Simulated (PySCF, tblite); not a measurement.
**C7H11GeNO: geometry, infrared bands and NMR shifts**

What infrared bands and NMR shifts should C7H11GeNO (`CC(=O)/C=[CH]\[Ge@@H]([CH3])[CH2]C#N`) show?

Programs: tblite 0.8.0 and PySCF 2.14.0, with density-fitted response routines of our own. Each step states its level of theory. These are calculated values for one molecule in the gas phase, unless marked as measured. Atoms are numbered from 0 throughout.

## (1) Starting geometry

21 atoms, charge 0, multiplicity 1; geometry from: force field or distance geometry start.

Bonds of the start (Å): C0–C1 1.51, C1–O2 1.24, C1–C3 1.48, C3–C4 1.34, C4–Ge5 1.94, Ge5–C6 1.94, Ge5–C7 1.95, C7–C8 1.46, C8–N9 1.16, C0–H10 1.11, C0–H11 1.10, C0–H12 1.11, C3–H13 1.09, C4–H14 1.07, Ge5–H15 1.54, C6–H16 1.10, C6–H17 1.10, C6–H18 1.12, C7–H19 1.11, C7–H20 1.12.

## (2) Geometry optimisation with GFN2-xTB

The job: settings as JSON, then the geometry in Å.

```
{"job": {"kind": "relax", "xc": "GFN2-xTB", "basis": "xTB"}, "charge": 0, "multiplicity": 1}
C      3.477300     0.728000     0.049400
C      2.086000     0.376500    -0.414100
O      1.494200     1.145100    -1.185800
C      1.508500    -0.918600    -0.007100
C      0.223200    -1.289100    -0.110100
Ge    -1.216000    -0.165200    -0.757700
C     -2.853400    -1.200300    -0.798800
C     -1.444500     1.358300     0.444700
C     -1.695400     0.870800     1.801500
N     -1.901600     0.493100     2.880000
H      3.590200     0.476900     1.122900
H      4.211100     0.163300    -0.545300
H      3.643500     1.820600    -0.069800
H      2.189700    -1.649600     0.439900
H     -0.061400    -2.273100     0.205800
H     -0.910700     0.332200    -2.179500
H     -2.728300    -2.061200    -1.479800
H     -3.688300    -0.568100    -1.149800
H     -3.081700    -1.571500     0.231300
H     -0.532800     1.984600     0.441100
H     -2.318600     1.964300     0.101700
```

Run with:

```sh
$ OMP_NUM_THREADS=1 python probes_run.py task.json out
```

The driver reads the jobs from task.json and runs them one after another.

The program printed:

```text
step      E/eV     max force
  0    -800.32536    2.117
  1    -800.40866    4.563
  2    -800.47300    2.732
  3    -800.52054    1.690
  4    -800.55313    0.501
  5    -800.57275    0.559
  6    -800.59995    0.806
  7    -800.61621    0.353
  8    -800.62550    0.226
  9    -800.63533    0.407
 10    -800.64280    0.418
 11    -800.64773    0.265
 12    -800.65226    0.185
 13    -800.65718    0.287
 14    -800.66283    0.312
 15    -800.66836    0.263
 16    -800.67369    0.265
 17    -800.67880    0.208
 18    -800.68291    0.201
 19    -800.68633    0.172
 20    -800.68946    0.138
 21    -800.69209    0.126
 22    -800.69407    0.095
 23    -800.69565    0.089
 24    -800.69718    0.118
 25    -800.69878    0.130
 26    -800.70029    0.105
 27    -800.70153    0.074
 28    -800.70245    0.063
 29    -800.70317    0.066
 30    -800.70383    0.064
 31    -800.70449    0.068
 32    -800.70511    0.054
 33    -800.70561    0.054
 34    -800.70597    0.046
 35    -800.70624    0.038
 36    -800.70648    0.039
 37    -800.70669    0.041
 38    -800.70688    0.038
 39    -800.70709    0.029
 40    -800.70731    0.032
 41    -800.70756    0.041
 42    -800.70788    0.062
 43    -800.70833    0.070
 44    -800.70894    0.065
 45    -800.70963    0.053
 46    -800.71027    0.046
 47    -800.71080    0.055
 48    -800.71127    0.059
 49    -800.71171    0.049
 50    -800.71206    0.053
 51    -800.71233    0.038
 52    -800.71256    0.045
 53    -800.71279    0.047
 54    -800.71301    0.035
 55    -800.71320    0.048
 56    -800.71338    0.034
 57    -800.71357    0.037
 58    -800.71378    0.038
 59    -800.71398    0.030
 60    -800.71417    0.035
 61    -800.71437    0.037
 62    -800.71461    0.047
 63    -800.71489    0.049
 64    -800.71518    0.043
 65    -800.71546    0.048
 66    -800.71569    0.039
 67    -800.71585    0.031
 68    -800.71595    0.032
 69    -800.71603    0.024
 70    -800.71615    0.037
 71    -800.71630    0.047
 72    -800.71647    0.043
 73    -800.71665    0.034
 74    -800.71684    0.035
 75    -800.71707    0.042
 76    -800.71733    0.051
 77    -800.71757    0.039
 78    -800.71775    0.033
 79    -800.71790    0.033
 80    -800.71804    0.040
 81    -800.71818    0.039
 82    -800.71831    0.026
 83    -800.71842    0.027
 84    -800.71856    0.038
 85    -800.71874    0.054
 86    -800.71893    0.049
 87    -800.71911    0.025
 88    -800.71926    0.025
 89    -800.71941    0.044
 90    -800.71962    0.055
 91    -800.71980    0.044
 92    -800.71993    0.031
 93    -800.72001    0.026
 94    -800.72008    0.030
 95    -800.72016    0.031
 96    -800.72022    0.019
 97    -800.72027    0.022
 98    -800.72031    0.022
 99    -800.72036    0.024
100    -800.72043    0.031
101    -800.72051    0.028
102    -800.72058    0.021
103    -800.72062    0.019
104    -800.72065    0.018
105    -800.72068    0.048
106    -800.72072    0.031
107    -800.72079    0.028
108    -800.72098    0.027
109    -800.72104    0.025
110    -800.72117    0.024
111    -800.72126    0.023
112    -800.72137    0.020
113    -800.72145    0.021
114    -800.72153    0.029
115    -800.72161    0.032
116    -800.72171    0.032
117    -800.72180    0.028
118    -800.72185    0.021
119    -800.72189    0.017
120    -800.72192    0.013
121    -800.72194    0.009
```

Hardware: 1 thread of Arm Neoverse V2, shared host.

Relaxation path: (not every step is listed)

```tsv
step	energy from step 0 (eV)	largest force (eV/Å)
0	0.0000	2.1167
1	-0.0833	4.5631
2	-0.1476	2.7323
3	-0.1952	1.6901
4	-0.2278	0.5014
5	-0.2474	0.5593
6	-0.2746	0.8056
7	-0.2908	0.3528
8	-0.3001	0.2255
18	-0.3575	0.2015
28	-0.3771	0.0628
38	-0.3815	0.0380
48	-0.3859	0.0592
58	-0.3884	0.0377
68	-0.3906	0.0321
78	-0.3924	0.0328
88	-0.3939	0.0249
98	-0.3949	0.0220
108	-0.3956	0.0267
116	-0.3963	0.0320
117	-0.3964	0.0283
118	-0.3965	0.0205
119	-0.3965	0.0173
120	-0.3966	0.0131
121	-0.3966	0.0088
```

Close pairs (by a distance rule), those that changed most:

```tsv
bond	before (Å)	after (Å)	change (Å)
Ge5–C7	1.954	2.016	+0.062
Ge5–C6	1.938	1.986	+0.048
C7–C8	1.463	1.424	-0.040
C4–Ge5	1.937	1.973	+0.036
C6–H18	1.118	1.088	-0.031
Ge5–H15	1.537	1.509	-0.028
C7–H20	1.118	1.090	-0.027
C0–H12	1.112	1.087	-0.025
```

The next job starts from the end point, and lists it.

## (3) Harmonic vibrations with GFN2-xTB

The job: settings as JSON, then the geometry in Å.

```
{"job": {"kind": "ir", "xc": "GFN2-xTB", "basis": "xTB"}, "charge": 0, "multiplicity": 1}
C      3.419808     0.656999    -0.019253
C      1.958341     0.378145    -0.220327
O      1.190994     1.203051    -0.677736
C      1.492562    -0.958073     0.166482
C      0.223042    -1.297257    -0.046212
Ge    -1.131801    -0.086102    -0.814768
C     -2.778622    -1.189374    -0.938158
C     -1.558178     1.421628     0.454476
C     -1.424249     0.927924     1.783006
N     -1.297650     0.485038     2.831867
H      3.659457     0.570112     1.039254
H      4.011552    -0.080624    -0.558424
H      3.670075     1.655204    -0.368735
H      2.215038    -1.627483     0.614408
H     -0.117170    -2.282303     0.243658
H     -0.780577     0.450140    -2.180679
H     -2.618659    -2.074058    -1.548774
H     -3.598365    -0.628167    -1.379080
H     -3.093086    -1.517652     0.049788
H     -0.870234     2.250052     0.301499
H     -2.581195     1.759743     0.287968
```

The program printed:

```text
mode    cm-1     km/mol
  1      -9.0      4.08
  2      52.2      3.56
  3      69.9      5.34
  4     109.0      0.72
  5     123.9      1.05
  6     127.1      5.55
  7     140.6      1.11
  8     150.7     15.85
  9     167.3      8.07
 10     177.8      0.31
 11     282.8      4.58
 12     283.7      7.17
 13     373.4      2.25
 14     415.8      7.30
 15     444.3      6.56
 16     523.3     12.15
 17     550.2      4.41
 18     570.9     72.76
 19     573.7      1.94
 20     617.9    106.23
 21     649.4     25.13
 22     673.4     22.56
 23     722.6    116.27
 24     745.4     54.41
 25     780.4    117.78
 26     809.5    118.57
 27     893.3      4.77
 28     927.8      0.27
 29     991.7     30.35
 30     996.1     28.08
 31    1010.9      6.48
 32    1055.5      1.98
 33    1122.7     72.26
 34    1143.9      0.28
 35    1185.5    135.04
 36    1311.6     81.88
 37    1338.0      8.43
 38    1366.5     49.99
 39    1385.9      8.06
 40    1448.3     15.04
 41    1452.7      9.95
 42    1469.3      0.36
 43    1473.7      0.29
 44    1609.5     41.49
 45    1706.9    156.06
 46    1935.3    338.28
 47    2390.0    294.45
 48    2967.5     11.93
 49    3002.9      2.20
 50    3013.2     26.76
 51    3017.9     34.73
 52    3019.7      6.16
 53    3021.5     12.00
 54    3026.9      2.08
 55    3037.4     20.02
 56    3052.0     37.94
 57    3057.5     20.14
```

Which atoms move in the most intense modes:

```tsv
cm⁻¹	km/mol	atoms
618	106.2	H15 42 %, C7 23 %, C8 10 %
723	116.3	H19 22 %, H20 20 %, C7 16 %
780	117.8	H16 33 %, H17 25 %, C6 15 %
810	118.6	H18 31 %, H15 29 %, C6 15 %, H17 14 %
1186	135.0	C1 46 %, H13 21 %, H12 13 %
1707	156.1	C1 57 %, O2 32 %
1935	338.3	H15 98 %
2390	294.4	C8 60 %, N9 39 %
```

## (4) Nuclear shieldings: PBE0/pcSseg-1

Same as in step 3 but for these lines:

```diff
@@ -1,2 +1,2 @@
-{"job": {"kind": "ir", "xc": "GFN2-xTB", "basis": "xTB"}, "charge": 0, "multiplicity": 1}
+{"job": {"kind": "nmr", "xc": "PBE0", "basis": "pcSseg-1"}, "charge": 0, "multiplicity": 1}
 C      3.419808     0.656999    -0.019253
```

Method: GIAO PBE0/pcSseg-1 NMR shielding, non-relativistic, gas phase.

The program printed:

```text
coarse grid: 81168 points
cycle   1  E = -2479.1091840270  dE =  5.846e-01  |g| = 1.226e+00  |ddm| = 4.302e+00
cycle   2  E = -2478.6378899331  dE =  4.713e-01  |g| = 1.948e+00  |ddm| = 2.507e+00
cycle   3  E = -2479.2833690991  dE = -6.455e-01  |g| = 4.418e-01  |ddm| = 1.994e+00
cycle   4  E = -2479.3193099324  dE = -3.594e-02  |g| = 8.445e-02  |ddm| = 3.541e-01
cycle   5  E = -2479.3202199811  dE = -9.100e-04  |g| = 2.834e-02  |ddm| = 7.593e-02
cycle   6  E = -2479.3203519866  dE = -1.320e-04  |g| = 1.312e-02  |ddm| = 2.719e-02
cycle   7  E = -2479.3203855170  dE = -3.353e-05  |g| = 3.596e-03  |ddm| = 1.206e-02
cycle   8  E = -2479.3203882517  dE = -2.735e-06  |g| = 8.222e-04  |ddm| = 3.781e-03
final grid: 172792 points
cycle   9  E = -2479.3204296082  dE =  2.803e-07  |g| = 1.567e-03  |ddm| = 3.256e-03
cycle  10  E = -2479.3204279329  dE =  1.675e-06  |g| = 3.155e-03  |ddm| = 3.651e-03
cycle  11  E = -2479.3204301736  dE = -2.241e-06  |g| = 2.150e-04  |ddm| = 2.375e-03
cycle  12  E = -2479.3204301833  dE = -9.711e-09  |g| = 5.888e-05  |ddm| = 1.899e-04
cycle  13  E = -2479.3204301841  dE = -7.490e-10  |g| = 1.335e-05  |ddm| = 4.815e-05
converged SCF energy = -2479.3204301841

GIAO shielding tensors (ppm)
atom      isotropic    diamagn.    paramagn.     s11        s22        s33       span
  0 C      154.205     252.873     -98.668    135.237    137.507    189.871     54.634
  1 C      -17.103     252.185    -269.288   -100.853    -53.537    103.082    203.934
  2 O     -271.915     410.534    -682.449   -807.620   -352.989    344.864   1152.484
  3 C       42.154     261.328    -219.174    -75.698     59.500    142.659    218.357
  4 C       21.107     262.287    -241.180    -98.663     -6.699    168.682    267.344
  5 Ge    1407.789    2756.030   -1348.240   1339.916   1426.511   1456.942    117.026
  6 C      187.705     250.530     -62.824    176.780    190.464    195.873     19.093
  7 C      185.920     254.897     -68.978    178.703    184.060    194.995     16.292
  8 C       62.518     261.797    -199.280    -57.216    -46.611    291.380    348.596
  9 N      -25.279     342.267    -367.546   -200.827   -172.683    297.673    498.500
 10 H       29.175      29.688      -0.513     26.446     28.045     33.033      6.586
 11 H       29.254      28.700       0.554     26.127     28.317     33.318      7.191
 12 H       29.454      28.673       0.781     25.631     28.388     34.341      8.710
 13 H       24.407      34.970     -10.563     20.923     23.048     29.250      8.328
 14 H       24.369      34.929     -10.560     20.137     23.382     29.587      9.449
 15 H       26.501      30.809      -4.308     19.335     22.586     37.580     18.245
 16 H       31.389      30.000       1.389     26.318     28.169     39.679     13.361
 17 H       31.474      29.004       2.470     26.195     28.428     39.799     13.604
 18 H       30.910      31.013      -0.103     26.099     28.823     37.808     11.710
 19 H       29.320      31.656      -2.335     24.583     27.019     36.359     11.777
 20 H       30.283      29.017       1.266     25.773     27.735     37.340     11.568
```

Run time: 75 s. Hardware: 1 thread of Arm Neoverse V2, shared host; peak memory 1.1 GiB.

The references, computed at this level on geometries of the same kind, shield at (ppm): 1H TMS 31.72, 13C TMS 186.9, 15N NH3 267.7, 17O H2O 336.1, 73Ge GeMe4 1331. Their shielding less the atom's gives the shift. The references are single molecules in the gas phase, so shifts against H2O, NH3, PH3, H3PO4 or CFCl3 are not on the usual liquid scales and can be off by tens of ppm. Atoms listed in one row are averaged.

```tsv
atoms	environment	σ (ppm)	δ (ppm)
C1	ketone carbonyl carbon	-17.1	204.0
C4	β carbon of a C=C–C=O unit	21.1	165.8
C3	α carbon of a C=C–C=O unit	42.2	144.8
C8	nitrile carbon	62.5	124.4
C0	methyl carbon α to a carbonyl	154.2	32.7
C7	sp3 CH2 bonded to Ge, α to a nitrile	185.9	1.0
C6	methyl carbon bonded to Ge	187.7	-0.8
H14	hydrogen on a β carbon of a C=C–C=O unit	24.37	7.35
H13	hydrogen on an α carbon of a C=C–C=O unit	24.41	7.31
H15	hydrogen on a germanium bonded to 3 C	26.50	5.22
H10, H11, H12	hydrogen on a methyl carbon α to a carbonyl	29.29	2.42
H19	hydrogen on an sp3 CH2 bonded to Ge, α to a nitrile	29.32	2.40
H20	hydrogen on an sp3 CH2 bonded to Ge, α to a nitrile	30.28	1.43
H16, H17, H18	hydrogen on a methyl carbon bonded to Ge	31.26	0.46
O2	ketone oxygen	-271.9	608.0
Ge5	germanium bonded to 3 C, H	1408	-77
N9	nitrile nitrogen	-25.3	293.0
```

The run also stored atomic charges by several schemes (e):

```tsv
atoms	Mulliken	IAO	Hirshfeld	ESP fit
C0	-0.24	-0.47	-0.12	-0.61
C1	0.20	0.38	0.17	0.76
O2	-0.41	-0.42	-0.19	-0.53
C3	-0.11	-0.20	-0.06	-0.33
C4	-0.36	-0.32	-0.09	-0.36
Ge5	0.64	0.82	0.38	0.82
C6	-0.54	-0.70	-0.21	-0.83
C7	-0.43	-0.54	-0.13	-0.62
C8	0.05	0.14	0.07	0.49
N9	-0.27	-0.29	-0.26	-0.53
```

Mayer bond orders: C0–C1 1.03, C1–O2 1.88, C1–C3 0.99, C3–C4 1.81, C4–Ge5 0.84, Ge5–C6 1.02, Ge5–C7 0.86, C7–C8 1.03, C8–N9 3.04.

## (5) Summary of results

```
                                                              quantity                                            value
                             strongest single infrared mode (GFN2-xTB)                            1935 cm⁻¹, 338 km/mol
                                          zero-point energy (GFN2-xTB)                                    98.0 kcal/mol
                                13C shifts against TMS (PBE0/pcSseg-1)  204.0, 165.8, 144.8, 124.4, 32.7, 1.0, -0.8 ppm
1H shifts against TMS (PBE0/pcSseg-1, means over atoms taken as alike)     7.35, 7.31, 5.22, 2.42, 2.40, 1.43, 0.46 ppm
                                17O shifts against H2O (PBE0/pcSseg-1)                                        608.0 ppm
                             73Ge shifts against GeMe4 (PBE0/pcSseg-1)                                          -77 ppm
                                15N shifts against NH3 (PBE0/pcSseg-1)                                        293.0 ppm
```

What this shows: Relaxing lowered the energy by 0.397 eV in 121 steps; the close pair that moved most is Ge5–C7, from 1.954 to 2.016 Å. The lowest mode is slightly imaginary (9i cm⁻¹), a soft motion within the noise of the Hessian, so the minimum is not strictly shown. The strongest single mode, at 1935 cm⁻¹, moves mainly H15. Unscaled tight-binding wavenumbers are off by several per cent, some by more. Its intensities can rank the bands wrongly. C1 (ketone carbonyl carbon) lies farthest downfield among carbon, at 204.0 ppm; the double bond to the heteroatom, with no lone-pair donor beside it, deshields it most. The most deshielded hydrogen is H14 (hydrogen on a β carbon of a C=C–C=O unit), at 7.35 ppm: attached to an sp2 carbon and in the plane of the double bond. At PBE0/pcSseg-1: The widest tensor belongs to O2: span 1152 ppm, with a paramagnetic part of -682 ppm. Spin-orbit coupling is left out, which matters for shieldings and couplings at and beside the heavy atoms.
